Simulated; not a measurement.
# TbCl: the cost of one run

Computed with an electronic-structure code (DFT PBE, scalar-relativistic, plane waves, PAW; 4f electrons in the core of a trivalent norm-conserving potential, unless a step's input says otherwise).

### Step 1. Starting point

The structure is hexagonal, space group P6/mmm (No. 191). Conventional cell: a = 3.534 Å, b = 3.534 Å, c = 6.273 Å, α = 90.00°, β = 90.00°, γ = 120.00°. Around Tb (site symmetry 6/mmm) lie 2 Cl at 3.14 Å and 6 Tb at 3.53 Å. Cl (site symmetry 6/mmm) is surrounded by 2 Tb at 3.14 Å.

As a file:

```
CELL_PARAMETERS angstrom
3.53393 0.00000 0.00000
-1.76697 3.06047 0.00000
0.00000 0.00000 6.27279
ATOMIC_POSITIONS crystal
Tb 0.00000 0.00000 0.00000
Cl 0.00000 0.00000 0.50000
```

A structure generator made this guess: random cell by space group and Wyckoff sites (P6/mmm, No. 191). Lengths come from tabulated atomic sizes and are only a guess.

### Step 2. The guess as it stands, on a coarse mesh

The input, input.yaml:

```yaml
crystal:
  lattice:
    - [3.53393211, 0.0, 0.0]
    - [-1.76696605, 3.06047498, 0.0]
    - [0.0, 0.0, 6.27278674]
  atoms:
    - { symbol: Tb, position: [0.0, 0.0, 0.0] }
    - { symbol: Cl, position: [0.0, 0.0, 0.5] }
basis:
  ecutwfc: 690
kpoints:
  mp_grid: { grid: [6, 6, 4] }
hamiltonian:
  xc: pbe
  pseudopotentials:
    kind: paw
    paw: { Tb: "pseudopotentials/pbe/nc/lanthanide_3plus/Tb.nc.paw" }
scf:
  occupations: { method: gaussian, width: 0.1 }
  lower_state_search: "off"
output:
  forces: true
  stress: true
  eigenvalues: true
```

On the command line:

```bash
$ dft run input.yaml --threads 1 --pin off --max-ram 2560MiB --backend cpu --events-out ev --progress --plain --runs-dir out
```

What time and memory should one allow on 1 thread of Intel Xeon at 2.50GHz (Skylake/Cascade Lake), shared host?

About 6.4 s, with a peak of 0.35 GiB.
